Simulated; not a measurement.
# Mn2Sb: one candidate structure

Aim: relax Mn2Sb from this start, AlB2 type (P6/mmm, No. 191), and see where it ends.

Method: DFT PBE, scalar-relativistic, plane waves, PAW.

### 1 The system as given

It takes space group P6/mmm (No. 191, hexagonal). Conventional cell: a = 3.697 Å, b = 3.697 Å, c = 3.992 Å, α = 90.00°, β = 90.00°, γ = 120.00°. Mn (site symmetry -6m2) is surrounded by 3 Mn at 2.13 Å. Sb (site symmetry 6/mmm) is surrounded by 12 Mn at 2.92 Å.

Structure file:

```cif
data_structure
_symmetry_space_group_name_H-M 'P6/mmm'
_symmetry_Int_Tables_number 191
_cell_length_a 3.6970
_cell_length_b 3.6970
_cell_length_c 3.9918
_cell_angle_alpha 90.000
_cell_angle_beta 90.000
_cell_angle_gamma 120.000
_cell_volume 47.25
loop_
_atom_site_label
_atom_site_type_symbol
_atom_site_symmetry_multiplicity
_atom_site_Wyckoff_symbol
_atom_site_fract_x
_atom_site_fract_y
_atom_site_fract_z
_atom_site_occupancy
Mn1 Mn 2 d 0.33333 0.66667 0.50000 1
Sb1 Sb 1 a 0.00000 0.00000 0.00000 1
```

### 2 Probe: one point at the start

Contents of input.yaml:

```yaml
crystal:
  lattice:
    - [3.6970329814, 0.0, 0.0]
    - [-1.8485164907, 3.2017244805, 0.0]
    - [0.0, 0.0, 3.9918130198]
  atoms:
    - { symbol: Mn, position: [0.3333333333, 0.6666666667, 0.5], spin: 4.0 }
    - { symbol: Mn, position: [0.6666666667, 0.3333333333, 0.5], spin: 4.0 }
    - { symbol: Sb, position: [0.0, 0.0, 0.0] }
basis:
  ecutwfc: 420
kpoints:
  mp_grid: { grid: [6, 6, 4] }
hamiltonian:
  xc: pbe
scf:
  occupations: { method: gaussian, width: 0.1 }
  lower_state_search: "off"
output:
  forces: true
  stress: true
  eigenvalues: true
  populations: true
magnetization:
  spin_polarized: true
```

Started as:

```
> dft run input.yaml --threads 1 --pin off --max-ram 2560MiB --backend cpu --events-out ev --progress --plain --runs-dir out
```

The log of the run, shortened:

```text
[...]
SCF converged after 15 iterations
Magnetization: 0.9117 μB (22.9559 up, 22.0441 down)
Absolute magnetization: 0.9143 μB (∫|ρ↑−ρ↓|, with the PAW one-centre terms)
Spin contamination: 0.0110 ħ² per cell (⟨S²⟩ above its minimum at these occupations)
Per-site moments (μB) at R_I (Å): [(0.372450029678215, 0.8804742321404319), (0.3724500296782149, 0.8804742321404319), (0.012066370626597845, 1.2054362666746852)]
Free energy (F): -14280.509677 eV
[...]
E sigma→0 (E₀):  -14280.504352 eV
Entropy (-TS):   -0.010650 eV (-3.550 meV/atom)
Fermi energy:    16.141713 eV
[...]
--- Forces (eV/Å), atoms counted from 1 ---
  atom   1  Mn     0.00000000    -0.00000000     0.00000000
  atom   2  Mn    -0.00000000     0.00000000     0.00000000
  atom   3  Sb    -0.00000000     0.00000000     0.00000000
[...]
--- Stress (GPa, compression-positive) ---
        6.588999       0.000000       0.000000
        0.000000       6.588999       0.000000
        0.000000       0.000000      -5.943269
  P = ⅓ Tr σ = 2.4116 GPa (24.116 kbar)
--- Band table (eV; the first three rows and the last of 42) ---
[...]
--- Löwdin populations: 3 sites ---
  site symbol       q [e]    m [muB]
     0     Mn     14.7794     0.4426
     1     Mn     14.7794     0.4426
     2     Sb     15.1446     0.0153
  spilling = 0.006590 (of n_electrons = 45.000000)
```

It took 5.8 s on 1 thread of Intel Xeon Platinum 8488C (Sapphire Rapids), shared host; peak memory 0.38 GiB.

By site:

| atom | moment in the atom's sphere (μB) | Löwdin electrons |
| --- | --- | --- |
| Mn1 | 0.37 | 14.78 |
| Mn2 | 0.37 | 14.78 |
| Sb3 | 0.01 | 15.14 |

The Löwdin counts miss 0.30 of the 45 electrons, which the atomic orbitals do not span, so they are no charges.

From the probe: pressure 2.4 GPa, largest force 0.00 eV/Å, gap on this mesh none (metal). By this gap the next run takes a mesh of 12×12×12.

### 3 Full relaxation

Contents of input.yaml:

```yaml
crystal:
  lattice:
    - [3.6970329814, 0.0, 0.0]
    - [-1.8485164907, 3.2017244805, 0.0]
    - [0.0, 0.0, 3.9918130198]
  atoms:
    - { symbol: Mn, position: [0.3333333333, 0.6666666667, 0.5], spin: 0.41 }
    - { symbol: Mn, position: [0.6666666667, 0.3333333333, 0.5], spin: 0.41 }
    - { symbol: Sb, position: [0.0, 0.0, 0.0] }
basis:
  ecutwfc: 420
kpoints:
  mp_grid: { grid: [12, 12, 12] }
hamiltonian:
  xc: pbe
scf:
  occupations: { method: gaussian, width: 0.1 }
output:
  forces: true
  stress: true
  eigenvalues: true
  populations: true
magnetization:
  spin_polarized: true
relax:
  adjacent_minimum: "off"
  f_tol: 0.01
  max_steps: 80
  cell: { stress_tol: 0.05 }
```

Started as:

```
> dft run input.yaml --threads 1 --pin off --max-ram 2560MiB --backend cpu --events-out ev --progress --plain --runs-dir out
```

The log of the run:

```text
Warning: RAYON_NUM_THREADS=1 ignored (pool sized by the plan → 1); use --threads N
Engine: dft, x86_64-unknown-linux-gnu
Pseudopotentials: kind: paw
Pseudopotential: Mn, paw, valence charge 15, recommended cutoff 420 eV (normal), Mn.paw
Pseudopotential: Sb, paw, valence charge 15, recommended cutoff 420 eV (normal), Sb.paw
Functional definition: PBE
  parameter kappa = 0.804
  parameter beta = 0.06672455060314922
  exchange = pbe_x(kappa = kappa, mu = beta*pi^2/3)
  correlation = pbe_c(beta = beta)
Crystal: 3 atoms, lattice volume = 47.251 Å³
Basis set: ecut = 420 eV, 901 PW (Γ), exchange–correlation on 50×50×54 points (8 copies of the dense FFT grid, shifted against one another)
Bands: 28, of which v1, the nominal top of the filled ones, is band 23 counted from 1 (22 counted from 0)
Symmetry: 24 space group operations
Space group: P6/mmm (ITA 191), of the structure as read, at distance tolerance 3.6e-5 Å
Magnetic group: BNS 191.233 (UNI 1463), of the structure as read, at distance tolerance 3.6e-5 Å
k-points: 133 of 1728
Non-local potential: Mn, projectors of the file, l = 0: 3, l = 1: 2, l = 2: 3, l = 3: 1
Non-local potential: Sb, projectors of the file, l = 0: 2, l = 1: 2, l = 2: 2, l = 3: 2
PAW form: soft (Blöchl's): semilocal exchange-correlation on the pseudo side does not see the compensation charge
PAW one-centre angular grid: Mn, 590 points (default); XC on 64 Gauss nodes
PAW one-centre angular grid: Sb, 590 points (default); XC on 64 Gauss nodes
Initial density: superposition of atomic densities (chi_scale 0.1, normalization cell)
Starting moments: Σ|m| = 0.82 μB on 2 of 3 sites
Initial wavefunctions: pseudopotential atomic-orbital guess
Functional: x = pbe(κ = 0.804, μ = 0.2195149727645171), c = pbe(β = 0.06672455060314922)
SCF iter   1: F=—  HF=-14276.935628 eV  |F-HF|=—  |Δ(HF+E_count)|=         —  Δρ=3.06e-2 (↑3.06e-2 ↓3.03e-2)  dr2=1.87e0  dr2_m=3.37e-2  M=0.707 μB ∫|m|=0.716 μB  β_m=0.30  ethr=3.10e-3  ⟨swp⟩=4.4  Hψ=25338  notcnv=0
Mixer restart at iter 1: flushing history
preconditioner: auto → Kerker (q_TF=auto, 2.706 Å⁻¹)  [metal: Δε(μ)=0.004 eV  Ē_g=13.737 eV  σ=0.100 eV  W_gap=0.02  n_scr=20 (ndim 8)  ℏωp=29.1 eV  f_vac=0.000  D(μ)=3.16/eV (n_scr^D=28)]
spin=Collinear: Kerker preconditioning applied to the charge; magnetization (m = ρ↑ − ρ↓) channel mixes plain (no charge-response kernel on spin).
SCF iter   2: F=—  HF=-14277.986848 eV  |F-HF|=—  |Δ(HF+E_count)|=    1.05e0  Δρ=2.39e-2 (↑2.27e-2 ↓2.39e-2)  dr2=1.84e0  dr2_m=2.24e-2  M=0.730 μB ∫|m|=0.740 μB  β_m=0.65  ethr=3.10e-3  ⟨swp⟩=2.0  Hψ=10708  notcnv=0  defer=178
SCF iter   3: F=—  HF=-14280.110491 eV  |F-HF|=—  |Δ(HF+E_count)|=    2.12e0  Δρ=1.91e-2 (↑1.91e-2 ↓1.87e-2)  dr2=1.59e0  dr2_m=6.81e-3  M=0.757 μB ∫|m|=0.762 μB  β_m=0.74  ethr=3.10e-3  ⟨swp⟩=2.1  Hψ=9883  notcnv=0  defer=192
SCF iter   4: F=—  HF=-14280.377908 eV  |F-HF|=—  |Δ(HF+E_count)|=   2.67e-1  Δρ=5.86e-3 (↑5.86e-3 ↓5.28e-3)  dr2=3.38e-2  dr2_m=1.06e-4  M=0.768 μB ∫|m|=0.771 μB  β_m=0.81  ethr=3.10e-3  ⟨swp⟩=2.9  Hψ=12621  notcnv=0  defer=179
SCF iter   5: F=—  HF=-14280.455224 eV  |F-HF|=—  |Δ(HF+E_count)|=         —  Δρ=8.90e-3 (↑8.90e-3 ↓7.96e-3)  dr2=1.25e-1  dr2_m=1.37e-4  M=0.765 μB ∫|m|=0.767 μB  β_m=0.81  ethr=7.50e-5  ⟨swp⟩=2.1  Hψ=12244  notcnv=0  defer=181
Mixer restart at iter 5: flushing history
SCF iter   6: F=—  HF=-14280.515215 eV  |F-HF|=—  |Δ(HF+E_count)|=   6.00e-2  Δρ=6.63e-3 (↑6.63e-3 ↓3.78e-3)  dr2=2.33e-2  dr2_m=1.30e-3  M=0.803 μB ∫|m|=0.806 μB  β_m=0.67  ethr=7.50e-5  ⟨swp⟩=2.5  Hψ=14942  notcnv=0  defer=181
SCF iter   7: F=—  HF=-14280.496280 eV  |F-HF|=—  |Δ(HF+E_count)|=   1.89e-2  Δρ=2.26e-3 (↑1.82e-3 ↓2.26e-3)  dr2=1.20e-2  dr2_m=2.92e-5  M=0.788 μB ∫|m|=0.791 μB  β_m=0.75  ethr=5.17e-5  ⟨swp⟩=2.0  Hψ=16257  notcnv=0  defer=181
SCF iter   8: F=—  HF=-14280.495931 eV  |F-HF|=—  |Δ(HF+E_count)|=   3.49e-4  Δρ=1.09e-3 (↑1.09e-3 ↓4.80e-4)  dr2=5.85e-4  dr2_m=6.32e-5  M=0.801 μB ∫|m|=0.804 μB  β_m=0.88  ethr=2.66e-5  ⟨swp⟩=2.0  Hψ=10773  notcnv=0  defer=181
SCF iter   9: F=—  HF=-14280.495942 eV  |F-HF|=—  |Δ(HF+E_count)|=   1.15e-5  Δρ=3.61e-4 (↑3.61e-4 ↓1.58e-4)  dr2=4.83e-5  dr2_m=1.34e-5  M=0.802 μB ∫|m|=0.805 μB  β_m=0.94  ethr=1.30e-6  ⟨swp⟩=2.0  Hψ=9431  notcnv=0  defer=180
SCF iter  10: F=—  HF=-14280.495901 eV  |F-HF|=—  |Δ(HF+E_count)|=   4.16e-5  Δρ=1.92e-4 (↑1.92e-4 ↓8.33e-5)  dr2=2.62e-5  dr2_m=1.68e-6  M=0.804 μB ∫|m|=0.807 μB  β_m=0.97  ethr=1.07e-7  ⟨swp⟩=2.1  Hψ=11453  notcnv=0  defer=180
SCF iter  11: F=—  HF=-14280.495898 eV  |F-HF|=—  |Δ(HF+E_count)|=   2.29e-6  Δρ=4.72e-5 (↑4.72e-5 ↓2.04e-5)  dr2=1.68e-6  dr2_m=1.02e-7  M=0.805 μB ∫|m|=0.808 μB  β_m=0.98  ethr=5.82e-8  ⟨swp⟩=2.0  Hψ=9310  notcnv=0  defer=180
SCF iter  12: F=—  HF=-14280.495898 eV  |F-HF|=—  |Δ(HF+E_count)|=   2.80e-7  Δρ=2.31e-6 (↑2.31e-6 ↓2.02e-6)  dr2=3.26e-9  dr2_m=5.66e-10  M=0.805 μB ∫|m|=0.808 μB  β_m=0.90  ethr=3.73e-9  ⟨swp⟩=2.0  Hψ=9613  notcnv=0  defer=180
iter 13 did not close the SCF: its close was put off until two iterations running show no level that it waits for move by more than its bar (scf_convergence_deferred on its scf_iter line)
SCF iter  13: F=-14280.495898 eV  HF=-14280.495898 eV  |F-HF|=1.02e-9  |Δ(HF+E_count)|=  6.69e-10  Δρ=8.55e-7 (↑8.55e-7 ↓6.24e-7)  dr2=1.23e-9  dr2_m=1.14e-11  M=0.805 μB ∫|m|=0.808 μB  β_m=0.95  ethr=7.24e-12  ⟨swp⟩=5.7  Hψ=28302  notcnv=0
iter 14 did not close the SCF: its close was put off until two iterations running show no level that it waits for move by more than its bar (scf_convergence_deferred on its scf_iter line)
SCF iter  14: F=-14280.495898 eV  HF=-14280.495898 eV  |F-HF|=2.18e-11  |Δ(HF+E_count)|=  1.38e-10  Δρ=1.11e-7 (↑1.07e-7 ↓1.11e-7)  dr2=2.62e-11  dr2_m=3.35e-13  M=0.805 μB ∫|m|=0.808 μB  β_m=0.97  ethr=2.74e-12  ⟨swp⟩=1.1  Hψ=17656  notcnv=0
SCF iter  15: F=-14280.495898 eV  HF=-14280.495898 eV  |F-HF|=0.00e0  |Δ(HF+E_count)|=  3.64e-12  Δρ=3.18e-8 (↑3.18e-8 ↓2.73e-8)  dr2=2.08e-12  dr2_m=1.70e-14  M=0.805 μB ∫|m|=0.808 μB  ethr=1.00e-12  ⟨swp⟩=1.0  Hψ=15960  notcnv=0
SCF 1 converged in 15 iterations: F = -14280.495898 eV  dr2 = 2.08e-12
relax step   1: F+E_penalty+E_count = -14280.49589810 eV  Δ(F+E_penalty+E_count) = +0.000e0 eV  max|allowed force component| = 3.701e-16 eV/Å  Δτ_max = 0.0000 Å  P = +2.545 GPa  Ω = 47.251 Å³  (15 SCF iters, dr2 threshold 1.00e-7 eV, accepted)
[... from here on, the SCF cycles and remarks between the steps are left out ...]
relax step   2: F+E_penalty+E_count = -14280.60129322 eV  Δ(F+E_penalty+E_count) = -1.054e-1 eV  max|allowed force component| = 7.401e-16 eV/Å  Δτ_max = 0.0000 Å  P = +3.367 GPa  Ω = 46.228 Å³  energy of the carried Pulay correction = +2.883e-4 eV  (10 SCF iters, dr2 threshold 3.00e-7 eV, accepted)
relax step   3: F+E_penalty+E_count = -14280.65465457 eV  Δ(F+E_penalty+E_count) = -5.336e-2 eV  max|allowed force component| = 4.927e-16 eV/Å  Δτ_max = 0.0000 Å  P = -1.907 GPa  Ω = 47.265 Å³  energy of the carried Pulay correction = -6.956e-5 eV  (10 SCF iters, dr2 threshold 3.00e-7 eV, accepted)
relax step   4: F+E_penalty+E_count = -14280.66448971 eV  Δ(F+E_penalty+E_count) = -9.835e-3 eV  max|allowed force component| = 1.419e-16 eV/Å  Δτ_max = 0.0000 Å  P = -0.245 GPa  Ω = 46.206 Å³  energy of the carried Pulay correction = +2.516e-4 eV  (10 SCF iters, dr2 threshold 3.00e-7 eV, accepted)
relax step   5: F+E_penalty+E_count = -14280.66654270 eV  Δ(F+E_penalty+E_count) = -2.053e-3 eV  max|allowed force component| = 6.415e-16 eV/Å  Δτ_max = 0.0000 Å  P = -0.541 GPa  Ω = 45.896 Å³  energy of the carried Pulay correction = +3.450e-4 eV  (65 SCF iters, dr2 threshold 3.00e-7 eV, accepted)
relax step   6: F+E_penalty+E_count = -14280.67342293 eV  Δ(F+E_penalty+E_count) = -6.880e-3 eV  max|allowed force component| = 4.503e-16 eV/Å  Δτ_max = 0.0000 Å  P = +0.928 GPa  Ω = 45.029 Å³  energy of the carried Pulay correction = +6.089e-4 eV  (10 SCF iters, dr2 threshold 3.00e-7 eV, accepted)
relax step   7: F+E_penalty+E_count = -14280.67432457 eV  Δ(F+E_penalty+E_count) = -9.016e-4 eV  max|allowed force component| = 2.591e-16 eV/Å  Δτ_max = 0.0000 Å  P = +0.140 GPa  Ω = 45.163 Å³  energy of the carried Pulay correction = +5.619e-4 eV  (10 SCF iters, dr2 threshold 3.00e-7 eV, accepted)
relax step   8: F+E_penalty+E_count = -14280.67432945 eV  Δ(F+E_penalty+E_count) = -4.873e-6 eV  max|allowed force component| = 3.701e-16 eV/Å  Δτ_max = 0.0000 Å  P = +0.006 GPa  Ω = 45.201 Å³  energy of the carried Pulay correction = +5.493e-4 eV  (8 SCF iters, dr2 threshold 5.99e-8 eV, accepted)
relax step   9: F+E_penalty+E_count = -14280.67490671 eV  Δ(F+E_penalty+E_count) = -5.773e-4 eV  max|allowed force component| = 3.207e-16 eV/Å  Δτ_max = 0.0000 Å  P = +0.059 GPa  Ω = 45.201 Å³  stress off target by 9.32e-2 GPa  SCF on the basis re-selected at this cell (its energy is not comparable with the rows above)  (9 SCF iters)
relax step  10: F+E_penalty+E_count = -14280.67492303 eV  Δ(F+E_penalty+E_count) = -1.632e-5 eV  max|allowed force component| = 4.379e-16 eV/Å  Δτ_max = 0.0000 Å  P = -0.005 GPa  Ω = 45.196 Å³  energy of the carried Pulay correction = +4.860e-7 eV  (9 SCF iters, dr2 threshold 2.17e-8 eV, accepted)
relax step  11: F+E_penalty+E_count = -14280.67492487 eV  Δ(F+E_penalty+E_count) = -1.847e-6 eV  max|allowed force component| = 4.194e-16 eV/Å  Δτ_max = 0.0000 Å  P = -0.005 GPa  Ω = 45.196 Å³  stress off target by 9.32e-3 GPa  SCF on the basis re-selected at this cell (its energy is not comparable with the rows above)  (6 SCF iters)
basis re-selected at this cell: Δ(F+E_penalty+E_count) = -1.847e-6 eV, ΔP = +0.000 GPa vs the last step (what re-selecting the basis moved, of the pressure what is left beyond the Pulay correction that the steps carried, after the strain that the cell walked since its last selection, with what the two solves' SCF thresholds leave and, on support functions, any second-order correction that the steps lacked; it is no measure of the basis error at this ecutwfc). This SCF's stress stands 9.32e-3 GPa from its target on what of the cell is left free (relax.cell.stress_tol is 5.00e-2 GPa) and its largest allowed force component is 4.19e-16 eV/Å (relax.f_tol is 1.00e-2 eV/Å): within both
SCF converged after 6 iterations
Magnetization: 0.0000 μB (22.5000 up, 22.5000 down)
Absolute magnetization: 0.0000 μB (∫|ρ↑−ρ↓|, with the PAW one-centre terms)
Spin contamination: 0.0000 ħ² per cell (⟨S²⟩ above its minimum at these occupations)
Per-site moments (μB) at R_I (Å): [(9.82606294963687e-7, 0.9308575929228105), (9.826062950774554e-7, 0.9308575929228105), (-5.30473844473196e-8, 1.1674352667546934)]
Free energy (F): -14280.674925 eV
Harris-Foulkes:  -14280.674925 eV  (|F-HF|=1.82e-11)
Internal energy: -14280.658743 eV  (E = F + TS)
E sigma→0 (E₀):  -14280.666834 eV
Entropy (-TS):   -0.016182 eV (-5.394 meV/atom)
Fermi energy:    17.030441 eV
--- Per-component energies (eV) ---
  E_band       = -478.180702
  E_kinetic    = 829.575550
  E_local      = -5021.931943  (includes V_loc(G=0)·N_el)
  E_nonlocal   = 846.650270
  E_hartree    = 2178.874356
  E_xc         = -369.024521
  E_vxc        = -391.883892  (∫ρ·V_xc dr)
  E_paw        = -7178.419007  (= ΣΔE_a)
  E_vpaw       = -1098.339097  (= ΣTr[D̂ρ^β])
  E_aug_tail   = -0.000020  (compensation charges beyond the density's cutoff)
  E_ewald      = -5566.383428
  E_smearing   = -0.016182  (= −TS)
  E_closure    = -0.000000  (closes the sum)
  Σ components = -14280.674925   (vs F -14280.674925, Δ=0.00e0)
--- Forces (eV/Å), atoms counted from 1 ---
  atom   1  Mn     0.00000000     0.00000000     0.00000000
  atom   2  Mn    -0.00000000    -0.00000000    -0.00000000
  atom   3  Sb     0.00000000    -0.00000000     0.00000000
  max |Σ_I F_I| component: 1.85e-17 eV/Å
--- Stress (GPa, compression-positive) ---
       -0.009322       0.000000       0.000000
        0.000000      -0.009322      -0.000000
        0.000000      -0.000000       0.003362
  P = ⅓ Tr σ = -0.0051 GPa (-0.051 kbar)
--- Band table (eV; the first three rows and the last of 266) ---
  k-point 0 ↑: bands = ["-62.1434", "-61.9204", "-31.1655", "-31.1655", "-30.8626", "-30.6972", "-30.5463", "-30.5463", "-12.1990", "-12.1592", "-12.1592", "-12.1566", "-12.1566", "4.5616", "13.8221", "13.8221", "14.1064", "15.5162", "15.5162", "15.7466", "15.7466", "16.6710", "17.2576", "17.3691", "17.3691", "20.1189", "20.2271", "20.2271"]
[... 3 lines left out ...]
--- Relaxed structure (9 steps of the walk, 9 accepted, 2 SCFs on fresh bases) ---
  F+E_penalty+E_count = -14280.67492487 eV   max|allowed force component| = 4.194e-16 eV/Å   (the final SCF, on the basis selected at the relaxed cell)
  cell:  # Å, volume = 45.1956 Å³
    - [3.908588231645031, 2.4943695682773654e-33, -2.9542636147932065e-34]
    - [-1.9542941158225156, 3.384936701537493, 1.4771318073966034e-34]
    - [-3.1898195176572256e-34, 2.3609407152678415e-50, 3.416063796878446]
  atoms:
    - { symbol: Mn, position: [0.3333333333333333, 0.6666666666666666, 0.4999999999999999] }
    - { symbol: Mn, position: [0.6666666666666666, 0.3333333333333333, 0.4999999999999999] }
    - { symbol: Sb, position: [2.436727144434151e-34, 3.00764471788662e-35, 0.0] }
--- Löwdin populations: 3 sites ---
  site symbol       q [e]    m [muB]
     0     Mn     14.7694     0.0000
     1     Mn     14.7694     0.0000
     2     Sb     15.1431    -0.0000
  spilling = 0.007069 (of n_electrons = 45.000000)
```

Wall time 9.1 min (1 thread of Intel Xeon Platinum 8488C (Sapphire Rapids), shared host); peak memory 1.2 GiB.

Step by step:

| step | energy from step 1 (eV/cell) | largest force component (eV/Å) | pressure (GPa) | volume (Å³) |
| --- | --- | --- | --- | --- |
| 1 | 0.0000 | 0.0000 | 2.55 | 47.25 |
| 2 | -0.1054 | 0.0000 | 3.37 | 46.23 |
| 3 | -0.1588 | 0.0000 | -1.91 | 47.27 |
| 4 | -0.1686 | 0.0000 | -0.25 | 46.21 |
| 5 | -0.1706 | 0.0000 | -0.54 | 45.90 |
| 6 | -0.1775 | 0.0000 | 0.93 | 45.03 |
| 7 | -0.1784 | 0.0000 | 0.14 | 45.16 |
| 8 | -0.1784 | 0.0000 | 0.01 | 45.20 |
| 9 | -0.1790 | 0.0000 | 0.06 | 45.20 |
| 10 | -0.1790 | 0.0000 | -0.01 | 45.20 |
| 11 | -0.1790 | 0.0000 | -0.01 | 45.20 |

Step 1 is the start. Steps 9, 11 each repeat the geometry before them on a plane-wave basis chosen anew, so the energy can jump there without any move.

|  | before | after | change |
| --- | --- | --- | --- |
| a (Å) | 3.697 | 3.909 | +5.7 % |
| b (Å) | 3.697 | 3.909 | +5.7 % |
| c (Å) | 3.992 | 3.416 | -14.4 % |
| volume (Å³/atom) | 15.75 | 15.07 | -4.3 % |
| shortest distance (Å) | 2.134 | 2.257 | +5.7 % |
| space group (0.01 Å) | P6/mmm | P6/mmm | same |

The run keeps the 24 symmetry operations of the start, so it could not have lowered the symmetry.

Site by site:

| atom | Löwdin electrons |
| --- | --- |
| Mn1 | 14.77 |
| Mn2 | 14.77 |
| Sb3 | 15.14 |

The Löwdin counts miss 0.32 of the 45 electrons, which the atomic orbitals do not span, so they are no charges.

### 4 Changed: starting moments, lower_state_search off

Contents of input.yaml:

```yaml
crystal:
  lattice:
    - [3.9085882316, 0.0, 0.0]
    - [-1.9542941158, 3.3849367015, 0.0]
    - [0.0, 0.0, 3.4160637969]
  atoms:
    - { symbol: Mn, position: [0.3333333333, 0.6666666667, 0.5], spin: 1.0 }
    - { symbol: Mn, position: [0.6666666667, 0.3333333333, 0.5], spin: -2.0 }
    - { symbol: Sb, position: [0.0, 0.0, 0.0], spin: -0.5 }
basis:
  ecutwfc: 420
kpoints:
  mp_grid: { grid: [12, 12, 12] }
hamiltonian:
  xc: pbe
scf:
  occupations: { method: gaussian, width: 0.1 }
  lower_state_search: "off"
output:
  forces: true
  eigenvalues: true
  stress: true
magnetization:
  spin_polarized: true
```

Started as:

```
> dft run input.yaml --threads 1 --pin off --max-ram 2560MiB --backend cpu --events-out ev --progress --plain --runs-dir out
```

The log of the run, shortened:

```text
Warning: RAYON_NUM_THREADS=1 ignored (pool sized by the plan → 1); use --threads N
[...]
Pseudopotentials: kind: paw
Pseudopotential: Mn, paw, valence charge 15, recommended cutoff 420 eV (normal), Mn.paw
Pseudopotential: Sb, paw, valence charge 15, recommended cutoff 420 eV (normal), Sb.paw
Functional definition: PBE
[...]
Crystal: 3 atoms, lattice volume = 45.196 Å³
Basis set: ecut = 420 eV, 935 PW (Γ), exchange–correlation on 54×54×48 points (8 copies of the dense FFT grid, shifted against one another)
Bands: 30, of which v1, the nominal top of the filled ones, is band 23 counted from 1 (22 counted from 0)
Symmetry: 12 space group operations
Space group: P-6m2 (ITA 187), of the structure as read, at distance tolerance 3.6e-5 Å
Magnetic group: BNS 187.209 (UNI 1439), of the structure as read, at distance tolerance 3.6e-5 Å
k-points: 133 of 1728 (time reversal used)
[...]
Magnetization: -0.0000 μB (22.5000 up, 22.5000 down)
Absolute magnetization: 3.6946 μB (∫|ρ↑−ρ↓|, with the PAW one-centre terms)
Spin contamination: 1.2144 ħ² per cell (⟨S²⟩ above its minimum at these occupations)
Per-site moments (μB) at R_I (Å): [(1.6528243502515592, 0.9308575929122931), (-1.6528274090039872, 0.9308575929122931), (-2.936508401368602e-7, 1.1674352667489902)]
Free energy (F): -14280.738937 eV
[...]
E sigma→0 (E₀):  -14280.727332 eV
Entropy (-TS):   -0.023209 eV (-7.736 meV/atom)
Fermi energy:    17.030066 eV
[...]
--- Forces (eV/Å), atoms counted from 1 ---
  atom   1  Mn     0.00000000    -0.00000000     0.00000000
  atom   2  Mn    -0.00000000     0.00000000    -0.00000000
  atom   3  Sb    -0.00000000    -0.00000000     0.00000000
[...]
--- Stress (GPa, compression-positive) ---
        8.346224       0.000000      -0.000000
        0.000000       8.346224       0.000000
        0.000000       0.000000       9.191020
  P = ⅓ Tr σ = 8.6278 GPa (86.278 kbar)
--- Band table (eV; the first three rows and the last of 266) ---
[...]
```

Run time: 68 s. Hardware: 1 thread of Intel Xeon Platinum 8488C (Sapphire Rapids), shared host; peak memory 0.62 GiB.

| run | ending | energy change | pressure (GPa) | gap (eV) | abs. moment (μB) | force (eV/Å) | cycles | time |
| --- | --- | --- | --- | --- | --- | --- | --- | --- |
| step 3 | converged | 0 | 0.0 | 0.00 | 0.00 | 0.00 | - | 9.1 min |
| variant | converged | -21.3 meV/atom | 8.6 | 0.00 | 3.69 | 0.00 | 27 | 68 s |

Changing the spin start and search for lower states moves the energy by -21.3 meV/atom, and the pressure goes from 0.0 to 8.6 GPa and the absolute moment goes from 0.00 to 3.69 μB. The runs ended in different states; this one is the lower.

(Part 1 of 2 ends here.)
